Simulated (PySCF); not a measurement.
# C3H6BBr: runs on many settings, part 2 of 2

PySCF 2.14.0. Atoms count from 0.

### Step 5. Indirect couplings: wB97X-D/STO-3G

The job: settings as JSON, then the geometry in Å.

```
{"job": {"kind": "j", "xc": "wB97X-D", "basis": "STO-3G", "grid": 4}, "charge": 0, "multiplicity": 1}
C      1.823710     0.438053     0.107841
C      0.746154    -0.276616     0.369545
C     -0.428883    -0.399017    -0.554178
B     -1.805642     0.147811    -0.010108
Br    -2.088279     0.478206     1.798886
H      1.937868     0.976929    -0.819417
H      2.638450     0.515739     0.806656
H      0.657916    -0.803739     1.311075
H     -0.188371     0.061409    -1.517465
H     -0.583597    -1.465296    -0.775658
H     -2.703902     0.329192    -0.743143
```

Level: wB97X-D/STO-3G indirect spin-spin coupling, non-relativistic, gas phase.

Standard output:

```text
coarse grid: 42888 points
cycle   1  E = -2687.0364450623  dE = -2.859e+00  |g| = 3.681e-01  |ddm| = 4.048e+00
cycle   2  E = -2687.0992762859  dE = -6.283e-02  |g| = 1.977e-01  |ddm| = 1.175e+00
cycle   3  E = -2687.1145116169  dE = -1.524e-02  |g| = 2.583e-02  |ddm| = 3.663e-01
cycle   4  E = -2687.1148415271  dE = -3.299e-04  |g| = 4.800e-03  |ddm| = 5.559e-02
cycle   5  E = -2687.1148516284  dE = -1.010e-05  |g| = 2.369e-03  |ddm| = 1.130e-02
cycle   6  E = -2687.1148534289  dE = -1.800e-06  |g| = 6.607e-04  |ddm| = 3.599e-03
final grid: 238368 points
cycle   7  E = -2687.1165117169  dE = -1.296e-06  |g| = 8.782e-04  |ddm| = 4.429e-03
cycle   8  E = -2687.1165118172  dE = -1.003e-07  |g| = 7.585e-04  |ddm| = 2.236e-03
cycle   9  E = -2687.1165119928  dE = -1.756e-07  |g| = 9.186e-05  |ddm| = 9.848e-04
cycle  10  E = -2687.1165119960  dE = -3.163e-09  |g| = 2.340e-05  |ddm| = 1.515e-04
cycle  11  E = -2687.1165119963  dE = -3.547e-10  |g| = 3.870e-06  |ddm| = 5.548e-05
converged SCF energy = -2687.1165119963

Indirect spin-spin couplings (Hz)
  i      j    bonds     total        FC       PSO       DSO        SD
  0 C    1 C    1     49.380    56.981    -7.786     0.184         -
  0 C    2 C    2     -2.096    -1.822    -0.240    -0.034         -
  0 C    3 B    3      3.033     3.006     0.066    -0.031    -0.008
  0 C    5 H    1    120.482   120.097    -0.412     0.796         -
  0 C    6 H    1    121.989   121.644    -0.421     0.767         -
  0 C    7 H    2     -7.106    -5.068    -1.585    -0.453         -
  0 C    8 H    3      1.913     2.222    -0.354     0.045         -
  0 C    9 H    3      5.791     6.234    -0.072    -0.371         -
  1 C    2 C    1     29.202    30.099    -1.139     0.242         -
  1 C    3 B    2     -4.272    -4.272    -0.043     0.078    -0.036
  1 C    5 H    2     -8.418    -6.330    -1.626    -0.462         -
  1 C    6 H    2     -7.391    -5.297    -1.613    -0.480         -
  1 C    7 H    1    119.992   119.354    -0.495     1.133         -
  1 C    8 H    2     -4.770    -4.500    -0.199    -0.071         -
  1 C    9 H    2     -8.703    -8.712     0.019    -0.010         -
  1 C   10 H    3      2.790     2.955     0.078    -0.243         -
  2 C    3 B    1     41.758    42.977    -1.833     0.318     0.296
  2 C    5 H    3      3.637     3.715    -0.111     0.033         -
  2 C    6 H    3      6.277     6.734    -0.009    -0.449         -
  2 C    7 H    2     -0.629    -0.386    -0.123    -0.120         -
  2 C    8 H    1     94.605    93.653    -0.026     0.978         -
  2 C    9 H    1     87.903    86.831     0.077     0.995         -
  2 C   10 H    2      1.738     1.913    -0.183     0.007         -
  3 B    5 H    4     -1.492    -1.488     0.063    -0.039    -0.028
  3 B    6 H    4     -1.620    -1.398     0.051    -0.276     0.003
  3 B    7 H    3      1.584     1.612    -0.147     0.118     0.000
  3 B    8 H    2     -3.699    -3.643    -0.219     0.088     0.076
  3 B    9 H    2     -4.792    -5.160     0.008     0.189     0.171
  3 B   10 H    1    150.856   150.153    -1.355     1.319     0.739
  5 H    6 H    2     -6.467    -3.876     0.732    -3.323         -
  5 H    7 H    3     13.900    16.980     0.017    -3.097         -
  5 H    8 H    4      0.971    -0.228    -0.440     1.639         -
  5 H    9 H    4     -3.983    -3.060     0.186    -1.109         -
  5 H   10 H    5     -0.327     0.004     0.115    -0.446         -
  6 H    7 H    3      8.045     8.828    -0.356    -0.427         -
  6 H    8 H    4     -2.260    -0.828     0.179    -1.611         -
  6 H    9 H    4     -4.212    -2.887     0.246    -1.571         -
  6 H   10 H    5     -0.702     0.207     0.188    -1.098         -
  7 H    8 H    3      7.741     9.826     0.510    -2.595         -
  7 H    9 H    3      3.308     3.370     0.099    -0.161         -
  7 H   10 H    4     -1.282    -0.229     0.229    -1.283         -
  8 H    9 H    2    -17.661   -16.569     0.569    -1.660         -
  8 H   10 H    3      1.825     1.663    -0.016     0.178         -
  9 H   10 H    3     -0.723    -0.580     0.169    -0.313         -
```

It took 4.7 s on 1 thread of Arm Neoverse V2, shared host.

This basis has no tight s functions, so the Fermi-contact terms are rough.

A choice of the couplings up to four bonds, sorted by the number of bonds, with means over like pairs; isotopes 11B, 13C, 1H:

| pair | bonds | J (Hz) | Fermi contact (Hz) | dihedral (°) |
| --- | --- | --- | --- | --- |
| B3–H10 | 1 | 150.9 | 150.2 | – |
| C0–H6 | 1 | 122.0 | 121.6 | – |
| C0–H5 | 1 | 120.5 | 120.1 | – |
| C1–H7 | 1 | 120.0 | 119.4 | – |
| C2–H8 | 1 | 91.3 | 90.2 | – |
| C0–C1 | 1 | 49.4 | 57.0 | – |
| C2–B3 | 1 | 41.8 | 43.0 | – |
| C1–C2 | 1 | 29.2 | 30.1 | – |
| H8–H9 | 2 | -17.7 | -16.6 | – |
| C1–H5 | 2 | -8.4 | -6.3 | – |
| C1–H6 | 2 | -7.4 | -5.3 | – |
| C0–H7 | 2 | -7.1 | -5.1 | – |
| C1–H8 | 2 | -6.7 | -6.6 | – |
| H5–H6 | 2 | -6.5 | -3.9 | – |
| C1–B3 | 2 | -4.3 | -4.3 | – |
| B3–H8 | 2 | -4.2 | -4.4 | – |
| C0–C2 | 2 | -2.1 | -1.8 | – |
| H5–H7 | 3 | 13.9 | 17.0 | -180 |
| H6–H7 | 3 | 8.0 | 8.8 | 0 |
| C2–H6 | 3 | 6.3 | 6.7 | 179 |
| H7–H8 | 3 | 5.5 | 6.6 | – |
| C0–H8 | 3 | 3.9 | 4.2 | – |
| C2–H5 | 3 | 3.6 | 3.7 | -1 |
| C0–B3 | 3 | 3.0 | 3.0 | -118 |
| C1–H10 | 3 | 2.8 | 3.0 | 165 |
| B3–H7 | 3 | 1.6 | 1.6 | 61 |
| H6–H8 | 4 | -3.2 | -1.9 | – |
| B3–H6 | 4 | -1.6 | -1.4 | – |
| H5–H8 | 4 | -1.5 | -1.6 | – |
| B3–H5 | 4 | -1.5 | -1.5 | – |
| H7–H10 | 4 | -1.3 | -0.2 | – |

The spin-dipole term was solved for some atoms only; pairs without it lack that part.

The response was solved for the nuclei of B, C, H alone, so couplings that need other nuclei can be missing.

Quadrupole couplings from the field gradients of the same density:

| atom | isotope | eQq/h (MHz) | η |
| --- | --- | --- | --- |
| Br4 | 79Br | 327.8 | 0.49 |
| B3 | 11B | 3.319 | 0.64 |

### Step 6. Indirect couplings: PBE0/STO-3G

The job, as its differences from that of step 5:

```diff
@@ -1,2 +1,2 @@
-{"job": {"kind": "j", "xc": "wB97X-D", "basis": "STO-3G", "grid": 4}, "charge": 0, "multiplicity": 1}
+{"job": {"kind": "j", "xc": "PBE0", "basis": "STO-3G", "scf": {"level_shift": 0.3}}, "charge": 0, "multiplicity": 1}
 C      1.823710     0.438053     0.107841
```

With the program's defaults for keys left out, this is: PBE0/STO-3G indirect spin-spin coupling, non-relativistic, gas phase.

Standard output:

```text
final grid: 90144 points
cycle   1  E = -2686.5901130785  dE = -2.960e+00  |g| = 3.933e-01  |ddm| = 4.028e+00
cycle   2  E = -2686.6743279386  dE = -8.421e-02  |g| = 1.143e-01  |ddm| = 1.012e+00
cycle   3  E = -2686.6795457911  dE = -5.218e-03  |g| = 2.729e-02  |ddm| = 1.777e-01
cycle   4  E = -2686.6799105659  dE = -3.648e-04  |g| = 8.363e-03  |ddm| = 5.033e-02
cycle   5  E = -2686.6799494687  dE = -3.890e-05  |g| = 2.887e-03  |ddm| = 1.667e-02
cycle   6  E = -2686.6799543087  dE = -4.840e-06  |g| = 9.134e-04  |ddm| = 5.586e-03
cycle   7  E = -2686.6799549975  dE = -6.888e-07  |g| = 3.644e-04  |ddm| = 2.076e-03
cycle   8  E = -2686.6799551239  dE = -1.263e-07  |g| = 1.543e-04  |ddm| = 8.578e-04
cycle   9  E = -2686.6799551491  dE = -2.530e-08  |g| = 6.740e-05  |ddm| = 3.845e-04
cycle  10  E = -2686.6799551546  dE = -5.418e-09  |g| = 3.174e-05  |ddm| = 1.749e-04
cycle  11  E = -2686.6799551558  dE = -1.216e-09  |g| = 1.581e-05  |ddm| = 8.404e-05
cycle  12  E = -2686.6799551561  dE = -2.960e-10  |g| = 7.993e-06  |ddm| = 4.046e-05
level shift removed, Fock matrix diagonalised once more
converged SCF energy = -2686.6799551561

Indirect spin-spin couplings (Hz)
  i      j    bonds     total        FC       PSO       DSO        SD
  0 C    1 C    1     55.773    63.303    -7.714     0.185         -
  0 C    2 C    2     -2.752    -2.478    -0.241    -0.034         -
  0 C    3 B    3      3.640     3.607     0.075    -0.031    -0.012
  0 C    5 H    1    128.169   127.772    -0.399     0.795         -
  0 C    6 H    1    129.621   129.263    -0.407     0.765         -
  0 C    7 H    2     -8.006    -5.979    -1.574    -0.453         -
  0 C    8 H    3      2.189     2.497    -0.353     0.045         -
  0 C    9 H    3      7.081     7.525    -0.073    -0.371         -
  1 C    2 C    1     31.957    32.919    -1.204     0.242         -
  1 C    3 B    2     -4.803    -4.792    -0.053     0.078    -0.036
  1 C    5 H    2     -9.527    -7.450    -1.614    -0.462         -
  1 C    6 H    2     -8.232    -6.150    -1.601    -0.481         -
  1 C    7 H    1    127.990   127.341    -0.482     1.132         -
  1 C    8 H    2     -5.050    -4.772    -0.207    -0.071         -
  1 C    9 H    2     -9.636    -9.643     0.017    -0.010         -
  1 C   10 H    3      2.949     3.115     0.078    -0.244         -
  2 C    3 B    1     43.398    44.698    -1.896     0.319     0.277
  2 C    5 H    3      3.937     4.017    -0.112     0.033         -
  2 C    6 H    3      6.847     7.307    -0.011    -0.449         -
  2 C    7 H    2     -0.602    -0.348    -0.133    -0.121         -
  2 C    8 H    1    101.519   100.572    -0.028     0.976         -
  2 C    9 H    1     94.876    93.807     0.074     0.995         -
  2 C   10 H    2      2.048     2.233    -0.192     0.007         -
  3 B    5 H    4     -1.555    -1.551     0.066    -0.039    -0.030
  3 B    6 H    4     -1.661    -1.440     0.053    -0.276     0.003
  3 B    7 H    3      1.681     1.714    -0.152     0.118     0.002
  3 B    8 H    2     -3.092    -3.038    -0.227     0.088     0.085
  3 B    9 H    2     -4.285    -4.669     0.007     0.189     0.188
  3 B   10 H    1    161.605   160.857    -1.350     1.320     0.778
  5 H    6 H    2     -5.468    -2.879     0.738    -3.328         -
  5 H    7 H    3     15.321    18.400     0.021    -3.100         -
  5 H    8 H    4      0.821    -0.380    -0.440     1.640         -
  5 H    9 H    4     -4.136    -3.212     0.186    -1.110         -
  5 H   10 H    5     -0.344    -0.012     0.115    -0.447         -
  6 H    7 H    3      8.456     9.239    -0.354    -0.429         -
  6 H    8 H    4     -2.276    -0.842     0.179    -1.613         -
  6 H    9 H    4     -4.343    -3.016     0.246    -1.572         -
  6 H   10 H    5     -0.689     0.222     0.189    -1.099         -
  7 H    8 H    3      8.593    10.682     0.508    -2.597         -
  7 H    9 H    3      3.491     3.554     0.099    -0.162         -
  7 H   10 H    4     -1.266    -0.210     0.229    -1.285         -
  8 H    9 H    2    -17.602   -16.508     0.568    -1.662         -
  8 H   10 H    3      1.871     1.710    -0.015     0.177         -
  9 H   10 H    3     -0.835    -0.691     0.171    -0.315         -
```

Run time: 3.1 s. Hardware: 1 thread of Arm Neoverse V2, shared host.

The basis is not made for couplings: without tight functions at the nuclei these values are rough.

In short: J(B3,H10) 161.6 Hz, J(C0,H6) 129.6 Hz, J(C0,H5) 128.2 Hz (means over like pairs).

### Step 7. Comparing the runs: NMR shifts

Isotropic shieldings (ppm) of some atoms, chosen among heavy atoms and hydrogens apart, means over like atoms, with basis size and wall time:

| run | C1 | C0 | C2 | H10 | H8 | B3 | Br4 | functions | time |
| --- | --- | --- | --- | --- | --- | --- | --- | --- | --- |
| HSE06/def2-SVPD in acetone | 55.2 | 84.2 | 154.5 | 23.87 | 28.90 | 31.0 | 2199 | 169 | 18 s |
| HF/6-31G* in benzene | 69.8 | 90.5 | 170.6 | 25.46 | 30.71 | 48.9 | 2461 | 100 | 3.8 s |

### Step 8. Side by side: spin-spin couplings

Couplings (Hz), each a mean over the pairs like the one named, with basis size and wall time:

| run | B3–H10 | C0–H6 | C0–H5 | C1–H7 | C2–H8 | C0–C1 | C2–B3 | functions | time |
| --- | --- | --- | --- | --- | --- | --- | --- | --- | --- |
| wB97X-D/STO-3G | 150.9 | 122.0 | 120.5 | 120.0 | 91.3 | 49.4 | 41.8 | 44 | 4.7 s |
| PBE0/STO-3G | 161.6 | 129.6 | 128.2 | 128.0 | 98.2 | 55.8 | 43.4 | 44 | 3.1 s |

### Step 9. Results

This closing draws on all 2 parts.

| quantity | value |
| --- | --- |
| shieldings of C, H (HSE06/def2-SVPD, acetone, a mean where the table joins atoms) | C1 55.2, C0 84.2, C2 154.5, H10 23.9, H7 24.9, H5 26.5, H6 26.5, H8 28.9 ppm and more |
| largest coupling of the table (wB97X-D/STO-3G) | 1J(B,H) B3–H10, 150.9 Hz |
| range of the shielding of Br4 | 2199 to 2461 ppm |
| range of J(B3,H10), mean over like pairs | 150.9 to 161.6 Hz |
| property runs in this session | 5, of which 0 failed and 3 gave unsound results |

**Reading.** Single values in the summary come from the first run of each kind that ended normally (HSE06/def2-SVPD; wB97X-D/STO-3G), which need not be the best level. A minimal basis gives no usable values, so read them as a test of settings alone. At HSE06/def2-SVPD: The widest tensor belongs to Br4: span 1400 ppm, with a paramagnetic part of -931 ppm. In the run at wB97X-D/STO-3G, the largest coupling of the table is B3–H10, 150.9 Hz, of which the Fermi-contact term gives 150.2 Hz. Couplings across rotatable bonds belong to this one conformer; where others are populated, the observed values are averages. Across the 2 runs the shielding of Br4 moves most, between 2199 (HSE06/def2-SVPD in acetone) and 2461 ppm (HF/6-31G* in benzene). The coupling B3–H10, as a mean over pairs of its kind, runs from 150.9 Hz (wB97X-D/STO-3G) to 161.6 Hz (PBE0/STO-3G). Spin-orbit coupling is left out, which matters for shieldings and couplings at and beside the heavy atoms. Couplings from bases without tight functions are rough.
